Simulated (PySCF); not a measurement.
**Pr(CH3)3: how tightly the ligands are held**

Aim: take one ligand of each kind off Pr(CH3)3, with both parts rigid, and scan its distance from the metal. The species was built from a template and needn't be a known compound.

The runs use PySCF 2.14.0; PBE, Pr lcecp-1-SVP with ECP48, C def2-SVP, H def2-SVP; scalar-relativistic core potentials, no spin–orbit coupling.

2 further runs of the same task are left out: 2 for a known fault of the program. Runs told in other sessions of the task aren't counted.

**1. Where the work starts**

13 atoms, charge 0, spin multiplicity 1.

Bond lengths: Pr1–C2 2.454 Å, Pr1–C6 2.454 Å, Pr1–C10 2.454 Å, C2–H3 1.116 Å, C2–H4 1.115 Å, C2–H5 1.115 Å, C6–H7 1.116 Å, C6–H8 1.115 Å, C6–H9 1.115 Å, C10–H11 1.116 Å, C10–H12 1.115 Å, C10–H13 1.115 Å. Angles: C2–Pr1–C6 103.8°, C2–Pr1–C10 103.8°, C6–Pr1–C10 103.8°, Pr1–C2–H3 114.1°, Pr1–C2–H4 110.6°, Pr1–C2–H5 111.8°, H3–C2–H4 106.5°, H3–C2–H5 106.8°, H4–C2–H5 106.8°, Pr1–C6–H7 114.1°, Pr1–C6–H8 110.6°, Pr1–C6–H9 111.8°, H7–C6–H8 106.5°, H7–C6–H9 106.8°, H8–C6–H9 106.8°, Pr1–C10–H11 114.1°, Pr1–C10–H12 110.6°, Pr1–C10–H13 111.8° and more.

Coordinates:

```csv
atom,x (Å),y (Å),z (Å)
Pr1,0.0000,0.0000,-0.9976
C2,2.2298,0.0018,0.0271
H3,3.0554,0.2546,-0.6804
H4,2.2811,0.7494,0.8527
H5,2.4806,-0.9884,0.4736
C6,-1.1164,1.9302,0.0271
H7,-1.7482,2.5188,-0.6804
H8,-1.7895,1.6008,0.8527
H9,-0.3844,2.6425,0.4736
C10,-1.1134,-1.9319,0.0271
H11,-1.3072,-2.7734,-0.6804
H12,-0.4915,-2.3502,0.8527
H13,-2.0963,-1.6541,0.4736
```

Formal oxidation states: Pr +3. Each metal's 2 4f electrons lie in its core potential, so multiplicities, spins and levels count the valence alone. An earlier session relaxed this geometry at PBE, Pr lcecp-1-SVP with ECP48, C def2-SVP, H def2-SVP (singlet, point group C3).

**2. CH3 taken off**

The ligand (atoms 2, 3, 4, 5) keeps its formal charge and a closed shell where it can; ligand and rest are solved at the complex's geometry, in vacuum, with the settings of the relaxation.

```csv
part,charge,state,energy (Eh)
complex,0,singlet,-152.303085
ligand,-1,singlet,-39.705872
rest,1,singlet,-112.261911
```

Wall time 5.2 s (2 threads of Intel Xeon Platinum 8259CL at 2.50GHz (Skylake/Cascade Lake), shared host).

**3. Rigid scan of CH3**

Atoms 2, 3, 4, 5 move together along the line from atom 1; the distance is to the donor, the donors' midpoint or the ring centre. Each point starts from the density of the one before.

```csv
distance (Å),energy from the relaxed point (eV)
2.15,0.516
2.25,0.202
2.35,0.045
2.45,0.000
2.55,0.034
2.65,0.124
2.85,0.402
3.15,0.916
3.55,1.584
4.05,2.264
```

Run time: 66 s. Hardware: 2 threads of Intel Xeon Platinum 8259CL at 2.50GHz (Skylake/Cascade Lake), shared host.

**4. Summary of results**

| quantity | value |
| --- | --- |
| taking off CH3 | 9.12 eV |
| stiffness of the CH3 contact | 7.9 eV/Å² |

Taking off CH3 as a fragment of charge -1 costs 9.12 eV, much of it the attraction of the two charges. Near 2.45 Å the CH3 contact has a stiffness of about 7.9 eV/Å², and the energy stands 2.26 eV higher at 4.05 Å. The free anion is solved without diffuse functions, no counterpoise correction is made, and the parts aren't relaxed; each of these makes the binding look larger. These are double-zeta-type bases without diffuse functions. Spin–orbit coupling is left out. The core potential fixes the 4f count, so no charge can pass from the ligands into that shell.
